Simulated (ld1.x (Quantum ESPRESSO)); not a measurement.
# Pseudopotential generation for Mo: TM, PBE

Do these settings give a usable potential? It is generated, then checked for transferability, scattering, ghosts and hardness.

The numbers are computed with ld1.x (Quantum ESPRESSO) 7.5 (PBE, scalar-relativistic, spin-unpolarised reference atom).

## Step 1: Settings

Typed settings, in words:

```json
{
 "element": "molybdenum (Mo, Z = 42)",
 "type": "norm-conserving Troullier–Martins (Kleinman–Bylander form)",
 "frozen core": "[Kr]",
 "valence charge": "6",
 "reference configuration": "4d5 5s0 5p0 (charge +1)",
 "partial waves": "5p (bound, empty): rc 2.50 bohr; 4d (bound): rc 1.90 bohr; 5s (bound, empty): rc 3.05 bohr",
 "local potential": "the s channel",
 "core correction": "not asked for"
}
```

## Step 2: Generation

File Mo.in:

```
 &input
   title='Mo', zed=42., rel=1, dft='PBE', iswitch=3,
   config='[Kr] 4d5 5s0 5p0',
   nld=3, rlderiv=3.30, eminld=-3.0, emaxld=5.0, deld=0.02
 /
 &inputp
   pseudotype=2, tm=.true., lloc=0,
   nlcc=.false.,
   file_pseudopw='Mo.UPF', file_wfcaegen='ae.wfc', file_wfcncgen='nc.wfc', file_beta='beta', file_chi='chi'
 /
3
5P  2  1   0.00   0.00  2.50  2.50  0.0
4D  3  2   5.00   0.00  1.90  1.90  0.0
5S  1  0   0.00   0.00  3.05  3.05  0.0
 &test
   configts(1)='4d5 5s0 5p0'
 /
```

Run with:

```bash
$ ld1.x < Mo.in > Mo.out
```

The output, Mo.out (without the banner and most projector matrices):

```text
     Program LD1 v.7.5
     --------------------------- All-electron run ----------------------------

     Mo
     scalar relativistic calculation

     atomic number is 42.00
     dft =PBE   lsd =0 sic =0 latt =0  beta=0.20 tr2=1.0E-14
     Exchange-correlation= PBE
                           (   1   4   3   4   0   0   0)
     mesh =1229 r(mesh) = 100.71859 a.u. xmin = -7.00 dx = 0.01250
     1 Ry =  13.60569312 eV, c = 137.03599908

     n l     nl                  e(Ry)          e(Ha)          e(eV)
     1 0     1S 1( 2.00)     -1457.4386      -728.7193    -19829.4622
     2 0     2S 1( 2.00)      -206.2591      -103.1296     -2806.2980
     2 1     2P 1( 6.00)      -184.4406       -92.2203     -2509.4421
     3 0     3S 1( 2.00)       -35.5165       -17.7583      -483.2266
     3 1     3P 1( 6.00)       -28.3659       -14.1829      -385.9374
     4 0     4S 1( 2.00)        -5.2268        -2.6134       -71.1139
     4 1     4P 1( 6.00)        -3.3287        -1.6643       -45.2888
     3 2     3D 1(10.00)       -16.7330        -8.3665      -227.6640
     4 2     4D 1( 5.00)        -0.7654        -0.3827       -10.4139
     5 0     5S 1( 0.00)        -0.7224        -0.3612        -9.8285
     5 1     5P 1( 0.00)        -0.4342        -0.2171        -5.9078

     final scf error:  7.6E-15 reached in  26 iterations

     Etot =   -8096.737397 Ry,   -4048.368698 Ha, -110161.724320 eV

     Ekin =    8348.452499 Ry,    4174.226250 Ha,  113586.482755 eV
     Encl =  -19493.232400 Ry,   -9746.616200 Ha, -265218.938004 eV
     Eh   =    3294.698294 Ry,    1647.349147 Ha,   44826.653923 eV
     Exc  =    -246.655791 Ry,    -123.327895 Ha,   -3355.922994 eV

     normalization and overlap integrals

     s(1S/1S) =  1.000000  <r> =   0.0352  <r2> =    0.0017  r(max) =   0.0229
     s(2S/2S) =  1.000000  <r> =   0.1537  <r2> =    0.0279  r(max) =   0.1303
     s(2P/2P) =  1.000000  <r> =   0.1339  <r2> =    0.0219  r(max) =   0.1041
     s(3S/3S) =  1.000000  <r> =   0.4289  <r2> =    0.2107  r(max) =   0.3819
     s(3P/3P) =  1.000000  <r> =   0.4306  <r2> =    0.2158  r(max) =   0.3771
     s(4S/4S) =  1.000000  <r> =   1.1086  <r2> =    1.3939  r(max) =   0.9874
     s(4P/4P) =  1.000000  <r> =   1.2388  <r2> =    1.7618  r(max) =   1.0777
     s(3D/3D) =  1.000000  <r> =   0.4153  <r2> =    0.2074  r(max) =   0.3246
     s(4D/4D) =  1.000000  <r> =   1.8922  <r2> =    4.3976  r(max) =   1.3838
     s(5S/5S) =  1.000000  <r> =   3.2673  <r2> =   12.1075  r(max) =   2.7866
     s(5P/5P) =  1.000000  <r> =   4.1847  <r2> =   19.9276  r(max) =   3.5336

     ------------------------ End of All-electron run ------------------------

     --------------------- Generating NC pseudopotential ---------------------

      Generating local pot.: lloc=0, matching radius rcloc =   3.0500

      Wfc   5P  rcut= 2.490  Using Troullier-Martins method

      Wfc   4D  rcut= 1.891  Using Troullier-Martins method

     ------------------- End of pseudopotential generation -------------------

     [... the all-electron block is printed once more ...]


     Computing logarithmic derivative in   3.29894
     Computing logarithmic derivative in   3.29894
     Computing the partial wave expansion
       no projector for channel:   0
     R is outside the sphere for l=    1 j= 0.00
     R is outside the sphere for l=    2 j= 0.00

     ---------------------- Testing the pseudopotential ----------------------

     Mo
     scalar relativistic calculation

     atomic number is 42.00   valence charge is  6.00
     dft =PBE   lsd =0 sic =0 latt =0  beta=0.20 tr2=1.0E-14
     mesh =1229 r(mesh) = 100.71859 xmin = -7.00 dx = 0.01250

     n l     nl             e AE (Ry)        e PS (Ry)    De AE-PS (Ry)
     3 2     4D   1( 5.00)       -0.76541       -0.76541        0.00000
     1 0     5S   1( 0.00)       -0.72238       -0.72238        0.00000
     2 1     5P   1( 0.00)       -0.43422       -0.43422       -0.00000

     eps = 1.7E-15  iter =  4

     Etot =   -8096.737397 Ry,   -4048.368698 Ha, -110161.724320 eV
     Etotps =   -14.872922 Ry,      -7.436461 Ha,    -202.356410 eV

     Ekin =      18.691390 Ry,       9.345695 Ha,     254.309318 eV
     Encl =     -21.144562 Ry,     -10.572281 Ha,    -287.686423 eV
     Ehrt =      12.036735 Ry,       6.018367 Ha,     163.768121 eV
     Ecxc =      -3.399844 Ry,      -1.699922 Ha,     -46.257229 eV
     Epseu=     -21.056641 Ry,     -10.528321 Ha,    -286.490198 eV

     ---------------------- End of pseudopotential test ----------------------
```

It took 1.2 s on 1 thread of Neoverse-V2, shared host. This counts the later configuration tests of the new file too.

Partial waves on a coarse radial grid (AE all-electron, PS pseudo):

```csv
r (bohr),5s AE,5s PS
0.152,-0.0597,0.0148
0.305,0.1842,0.0304
0.458,0.0598,0.0478
0.610,-0.1545,0.0676
0.762,-0.2797,0.0909
0.915,-0.2919,0.1191
1.068,-0.2202,0.1529
1.220,-0.1037,0.1931
1.372,0.0289,0.2400
1.525,0.1599,0.2936
1.678,0.2780,0.3521
1.830,0.3780,0.4123
1.982,0.4593,0.4708
2.135,0.5229,0.5241
2.288,0.5696,0.5678
2.440,0.6012,0.5997
2.592,0.6200,0.6194
2.745,0.6280,0.6279
2.898,0.6270,0.6270
3.050,0.6186,0.6186
3.202,0.6045,0.6045
3.355,0.5857,0.5857
3.508,0.5634,0.5634
3.660,0.5389,0.5389
3.812,0.5127,0.5127
3.965,0.4854,0.4854
```

## Step 3: Testing the new file in other configurations

File Mo.test.in:

```
 &input
   title='Mo', zed=42., rel=1, dft='PBE', iswitch=2,
   config='[Kr] 4d5 5s0 5p0'
 /
 &test
   file_pseudo='Mo.UPF', nconf=8,
   configts(1)='4d5 5s0 5p0',
   configts(2)='4d5 5s1 5p0',
   configts(3)='4d4 5s0 5p0',
   configts(4)='4d3 5s0 5p0',
   configts(5)='4d5.5 5s0.5 5p0',
   configts(6)='4d4 5s1 5p0',
   configts(7)='4d5 5s0 5p1',
   configts(8)='4d4 5s2 5p0'
 /
```

Run with:

```bash
$ ld1.x < Mo.test.in > Mo.test.out
```

Mo.test.out, the pseudopotential blocks:

```text
     ---------------------- Testing the pseudopotential ----------------------

     Mo
     scalar relativistic calculation

     atomic number is 42.00   valence charge is  6.00
     dft =PBE   lsd =0 sic =0 latt =0  beta=0.20 tr2=1.0E-14
     mesh =1229 r(mesh) = 100.71859 xmin = -7.00 dx = 0.01250

     n l     nl             e AE (Ry)        e PS (Ry)    De AE-PS (Ry)
     3 2     4D   1( 5.00)       -0.76541       -0.76541        0.00000
     1 0     5S   1( 0.00)       -0.72238       -0.72238        0.00000
     2 1     5P   1( 0.00)       -0.43422       -0.43422       -0.00000

     eps = 5.1E-15  iter =  4

     Etot =   -8096.737397 Ry,   -4048.368698 Ha, -110161.724320 eV
     Etotps =   -14.872922 Ry,      -7.436461 Ha,    -202.356415 eV

     Ekin =      18.691390 Ry,       9.345695 Ha,     254.309312 eV
     Encl =     -21.144562 Ry,     -10.572281 Ha,    -287.686423 eV
     Ehrt =      12.036735 Ry,       6.018367 Ha,     163.768121 eV
     Ecxc =      -3.399844 Ry,      -1.699922 Ha,     -46.257228 eV
     Epseu=     -21.056641 Ry,     -10.528321 Ha,    -286.490196 eV

     ---------------------- End of pseudopotential test ----------------------

     ---------------------- Testing the pseudopotential ----------------------

     Mo
     [...]
     n l     nl             e AE (Ry)        e PS (Ry)    De AE-PS (Ry)
     3 2     4D   1( 5.00)       -0.27582       -0.27897        0.00315
     1 0     5S   1( 1.00)       -0.30034       -0.30344        0.00311
     2 1     5P   1( 0.00)       -0.07669       -0.07809        0.00140

     eps = 3.7E-15  iter = 35

     Etot =   -8097.243804 Ry,   -4048.621902 Ha, -110168.614337 eV
     Etotps =   -15.381767 Ry,      -7.690884 Ha,    -209.279606 eV
     dEtot_ae =      -0.506407 Ry
     dEtot_ps =      -0.508845 Ry,   Delta E=       0.002438 Ry

     [...]
     ---------------------- End of pseudopotential test ----------------------

     ---------------------- Testing the pseudopotential ----------------------

     Mo
     [...]
     n l     nl             e AE (Ry)        e PS (Ry)    De AE-PS (Ry)
     3 2     4D   1( 4.00)       -1.53074       -1.54245        0.01171  !
     1 0     5S   1( 0.00)       -1.30116       -1.29558       -0.00559  !
     2 1     5P   1( 0.00)       -0.93263       -0.92877       -0.00387

     eps = 1.0E-16  iter =  9

     Etot =   -8095.600994 Ry,   -4047.800497 Ha, -110146.262764 eV
     Etotps =   -13.731489 Ry,      -6.865744 Ha,    -186.826419 eV
     dEtot_ae =       1.136403 Ry
     dEtot_ps =       1.141434 Ry,   Delta E=      -0.005030 Ry

     [...]
     ---------------------- End of pseudopotential test ----------------------

     ---------------------- Testing the pseudopotential ----------------------

     Mo
     [...]
     n l     nl             e AE (Ry)        e PS (Ry)    De AE-PS (Ry)
     3 2     4D   1( 3.00)       -2.41857       -2.44459        0.02602  !
     1 0     5S   1( 0.00)       -1.96231       -1.95439       -0.00792  !
     2 1     5P   1( 0.00)       -1.51918       -1.51694       -0.00224

     eps = 2.2E-16  iter =  9

     Etot =   -8093.635334 Ry,   -4046.817667 Ha, -110119.518600 eV
     Etotps =   -11.746399 Ry,      -5.873199 Ha,    -159.817894 eV
     dEtot_ae =       3.102063 Ry
     dEtot_ps =       3.126524 Ry,   Delta E=      -0.024460 Ry

     [...]
     ---------------------- End of pseudopotential test ----------------------

     ---------------------- Testing the pseudopotential ----------------------

     Mo
     [...]
     n l     nl             e AE (Ry)        e PS (Ry)    De AE-PS (Ry)
     3 2     4D   1( 5.50)       -0.21805       -0.21845        0.00039
     1 0     5S   1( 0.50)       -0.27516       -0.27919        0.00403
     2 1     5P   1( 0.00)       -0.06482       -0.06679        0.00198

     eps = 4.2E-15  iter = 34

     Etot =   -8097.223237 Ry,   -4048.611618 Ha, -110168.334509 eV
     Etotps =   -15.360187 Ry,      -7.680093 Ha,    -208.985987 eV
     dEtot_ae =      -0.485840 Ry
     dEtot_ps =      -0.487265 Ry,   Delta E=       0.001425 Ry

     [...]
     ---------------------- End of pseudopotential test ----------------------

     ---------------------- Testing the pseudopotential ----------------------

     Mo
     [...]
     n l     nl             e AE (Ry)        e PS (Ry)    De AE-PS (Ry)
     3 2     4D   1( 4.00)       -0.93829       -0.95199        0.01369  !
     1 0     5S   1( 1.00)       -0.80656       -0.80923        0.00267
     2 1     5P   1( 0.00)       -0.49297       -0.49477        0.00180

     eps = 3.8E-15  iter = 29

     Etot =   -8096.651146 Ry,   -4048.325573 Ha, -110160.550817 eV
     Etotps =   -14.781317 Ry,      -7.390658 Ha,    -201.110061 eV
     dEtot_ae =       0.086251 Ry
     dEtot_ps =       0.091605 Ry,   Delta E=      -0.005354 Ry

     [...]
     ---------------------- End of pseudopotential test ----------------------

     ---------------------- Testing the pseudopotential ----------------------

     Mo
     [...]
     n l     nl             e AE (Ry)        e PS (Ry)    De AE-PS (Ry)
     3 2     4D   1( 5.00)       -0.36978       -0.37143        0.00165
     1 0     5S   1( 0.00)       -0.36632       -0.36816        0.00184
     2 1     5P   1( 1.00)       -0.12816       -0.12922        0.00106

     eps = 5.7E-15  iter =  9

     Etot =   -8097.013001 Ry,   -4048.506501 Ha, -110165.474109 eV
     Etotps =   -15.149637 Ry,      -7.574818 Ha,    -206.121309 eV
     dEtot_ae =      -0.275604 Ry
     dEtot_ps =      -0.276715 Ry,   Delta E=       0.001110 Ry

     [...]
     ---------------------- End of pseudopotential test ----------------------

     ---------------------- Testing the pseudopotential ----------------------

     Mo
     [...]
     n l     nl             e AE (Ry)        e PS (Ry)    De AE-PS (Ry)
     3 2     4D   1( 4.00)       -0.41543       -0.42810        0.01267  !
     1 0     5S   1( 2.00)       -0.35854       -0.36121        0.00267
     2 1     5P   1( 0.00)       -0.10539       -0.10640        0.00101

     eps = 7.4E-15  iter = 26

     Etot =   -8097.229206 Ry,   -4048.614603 Ha, -110168.415718 eV
     Etotps =   -15.362489 Ry,      -7.681244 Ha,    -209.017306 eV
     dEtot_ae =      -0.491809 Ry
     dEtot_ps =      -0.489566 Ry,   Delta E=      -0.002242 Ry

     [...]
     ---------------------- End of pseudopotential test ----------------------
```

Excitation and ionisation energies from 4d5 5s0 5p0, with the error of the potential.

| valence configuration | charge | ΔE all-electron (eV) | error AE − PS (meV) |
| --- | --- | --- | --- |
| 4d5 5s1 5p0 | 0 | -6.890 | +33 |
| 4d4 5s0 5p0 | +2 | 15.462 | -68 |
| 4d3 5s0 5p0 | +3 | 42.206 | -333 |
| 4d5.5 5s0.5 5p0 | 0 | -6.610 | +19 |
| 4d4 5s1 5p0 | +1 | 1.174 | -73 |
| 4d5 5s0 5p1 | 0 | -3.750 | +15 |
| 4d4 5s2 5p0 | 0 | -6.691 | -31 |

## Step 4: Does it scatter like the atom?

Taken from the files of the generation run. The phase is arctan(r·u′/u) with u = r·R, unwrapped, with energies in Ry. A pole is an energy at which the radial function vanishes at the test radius. The pseudo phase is shifted by a multiple of π to meet the all-electron one at the reference energy. Levels narrower than the energy grid can be missing from the poles. The last column is the largest difference on the grid between −1 and +1 Ry.

```tsv
channel	radius (bohr)	reference (Ry)	poles AE	poles PS	window around the reference with phases within 0.05 rad (Ry)	largest difference near zero (rad)
s	3.30	-0.72	0.39	0.33, 3.79	below 1.2	0.025
p	3.30	-0.43	1.24	1.09	below 1.8	0.021
d	3.30	-0.77	-0.59, 2.92	-0.59, 3.84	below 0.2	0.439
```

Phases (rad) along the scan:

```csv
E (Ry),d AE,d PS,s AE,s PS
-3.00,1.380,1.381,1.351,1.349
-2.52,1.358,1.359,1.315,1.313
-2.04,1.325,1.326,1.255,1.253
-1.56,1.262,1.264,1.128,1.125
-1.08,1.022,1.029,0.670,0.666
-0.60,-1.560,-1.556,-0.942,-0.943
-0.12,-1.829,-1.811,-1.423,-1.428
0.36,-2.065,-1.992,-1.565,-1.577
0.84,-2.864,-2.425,-1.648,-1.673
1.32,-4.167,-3.677,-1.723,-1.787
1.80,-4.501,-4.323,-1.826,-2.078
2.28,-4.624,-4.518,-2.046,-3.797
2.76,-4.694,-4.609,-2.937,-4.483
3.24,-4.747,-4.664,-4.169,-4.629
3.72,-4.797,-4.704,-4.463,-4.703
4.20,-4.860,-4.736,-4.572,-4.763
4.68,-4.965,-4.766,-4.630,-4.832
```

## Step 5: Cutoff and ghost test in a Bessel basis

A separate test, outside the generator: the pseudo-atom's Hamiltonian at the reference potential is diagonalised in spherical Bessel functions j_l(qr) that vanish at 20 bohr, with q² up to the cutoff.

All-electron valence levels (Ry): 5p -0.4342, 4d -0.7654, 5s -0.7224. The lowest levels of each channel (Ry) by cutoff; the last column sums, over occupied levels, occupation times the distance from the level at 400 Ry. A positive value at high cutoff is not a bound level.

```csv
cutoff (Ry),p #1,p #2,d #1,s #1,f #1,Σ f·Δε (mRy)
8,-6.7302,-0.3523,-0.2817,-0.7194,-0.0565,2418.4
12,-20.9370,-0.4178,-0.3896,-0.7218,-0.0565,1879.0
18,-29.6812,-0.4334,-0.6135,-0.7222,-0.0565,759.6
25,-30.2738,-0.4340,-0.7169,-0.7224,-0.0565,242.6
30,-30.2757,-0.4341,-0.7490,-0.7224,-0.0565,82.3
40,-30.3201,-0.4341,-0.7646,-0.7224,-0.0565,4.2
50,-30.3907,-0.4342,-0.7653,-0.7224,-0.0565,0.4
60,-30.4040,-0.4342,-0.7653,-0.7224,-0.0565,0.4
400,-30.4671,-0.4342,-0.7654,-0.7224,-0.0565,0.0
```

The sum stays within 10 mRy from 40 Ry and within 1 mRy from 50 Ry. The sum leaves out empty levels, which can need more. Ghost test: ghost state, bound below the all-electron valence or empty levels of the same l: p at -414.5 eV.

## Step 6: What came out

| quantity | value |
| --- | --- |
| cutoffs for 10 and 1 mRy, occupied levels | 40 Ry and 50 Ry |
| bound ghosts | p at -414.53 eV |
| largest test error (AE − PS) | -333 meV, for 4d3 5s0 5p0 |
| largest phase difference near zero energy, channels read | 0.439 rad |

In words: A bound ghost (p) makes it unfit for use: electrons can fall into a state that the atom doesn't have. The worst unpolarised test, 4d3 5s0 5p0, is off by 333 meV on 42.2 eV; by total energies transferability rates as poor. It counts as of middling hardness, with 40 Ry needed at the looser tolerance. Near zero energy the largest phase difference among the channels read is 0.44 rad, in the d channel. All of this concerns the isolated atom, not yet a solid.
